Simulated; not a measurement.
# C3H8Si2: the cost of one run

Program: an electronic-structure code. Level of theory: RKS PBE0-D4/def2-SVP. These are calculated values, not measurements.

### 1 The system as given

SMILES `[SiH3]C1=C[SiH2]C1`, 13 atoms, charge 0, spin multiplicity 1.

Atoms are counted from 1 here; the program's logs count them from 0.

Bond lengths: Si1–C2 1.890 Å, Si1–H6 1.504 Å, Si1–H7 1.507 Å, Si1–H8 1.507 Å, C2–C3 1.369 Å, C2–C5 1.538 Å, C3–Si4 1.877 Å, C3–H9 1.101 Å, Si4–C5 1.922 Å, Si4–H10 1.508 Å, Si4–H11 1.508 Å, C5–H12 1.111 Å, C5–H13 1.111 Å. Angles: C2–Si1–H6 110.3°, C2–Si1–H7 110.1°, C2–Si1–H8 110.0°, H6–Si1–H7 109.4°, H6–Si1–H8 109.4°, H7–Si1–H8 107.6°, Si1–C2–C3 127.6°, Si1–C2–C5 124.9°, C3–C2–C5 107.4°, C2–C3–Si4 91.5°, C2–C3–H9 126.6°, Si4–C3–H9 141.9°, C3–Si4–C5 76.2°, C3–Si4–H10 118.0°, C3–Si4–H11 118.0°, C5–Si4–H10 117.2°, C5–Si4–H11 117.2°, H10–Si4–H11 107.8° and more.

As a file:

```mol
C3H8Si2
  3D, bonds by distance, orders not assigned

 13 13  0  0  0  0  0  0  0  0999 V2000
   -1.8849    0.8043    0.6837 Si  0  0
   -0.2983   -0.0101    0.0574 C   0  0
   -0.1527   -1.2691   -0.4603 C   0  0
    1.6877   -1.0025   -0.7175 Si  0  0
    1.0877    0.6561    0.0450 C   0  0
   -3.0487   -0.1373    0.5349 H   0  0
   -1.7322    1.1864    2.1335 H   0  0
   -2.1591    2.0664   -0.0929 H   0  0
   -0.9471   -2.0194   -0.5962 H   0  0
    2.6452   -1.8325    0.1008 H   0  0
    2.2057   -0.9635   -2.1337 H   0  0
    1.1474    1.5633   -0.5927 H   0  0
    1.4698    0.9229    1.0531 H   0  0
  1  2  8  0
  1  6  8  0
  1  7  8  0
  1  8  8  0
  2  3  8  0
  2  5  8  0
  3  4  8  0
  3  9  8  0
  4  5  8  0
  4 10  8  0
  4 11  8  0
  5 12  8  0
  5 13  8  0
M  END
```

### 2 Relaxation

File input.yaml:

```yaml
crystal:
  periodic: [false, false, false]
  atoms:
    - { symbol: Si, position_ang: [-1.884863, 0.804285, 0.683696] }
    - { symbol: C, position_ang: [-0.298329, -0.010053, 0.057371] }
    - { symbol: C, position_ang: [-0.152731, -1.269107, -0.460294] }
    - { symbol: Si, position_ang: [1.687651, -1.002489, -0.717521] }
    - { symbol: C, position_ang: [1.087715, 0.656074, 0.045045] }
    - { symbol: H, position_ang: [-3.048687, -0.137252, 0.534924] }
    - { symbol: H, position_ang: [-1.732198, 1.186372, 2.133536] }
    - { symbol: H, position_ang: [-2.159146, 2.066365, -0.092907] }
    - { symbol: H, position_ang: [-0.947113, -2.019356, -0.596224] }
    - { symbol: H, position_ang: [2.645188, -1.832515, 0.100823] }
    - { symbol: H, position_ang: [2.205681, -0.963517, -2.133746] }
    - { symbol: H, position_ang: [1.147398, 1.563301, -0.592707] }
    - { symbol: H, position_ang: [1.469835, 0.922892, 1.053105] }
basis:
  gaussian: { orbitals: def2-SVP }
hamiltonian:
  xc: pbe0
  dispersion: d4
output:
  forces: true
relax:
  f_tol: 0.003
  max_steps: 120
```

Started as:

```console
$ dft run input.yaml --threads 1 --pin off --max-ram 2560MiB --backend cpu --events-out ev --progress --plain --runs-dir out
```

Q: Estimate wall time and peak memory on 1 thread of Arm Neoverse V1, shared host.

About 48 s, with a peak of 0.28 GiB.
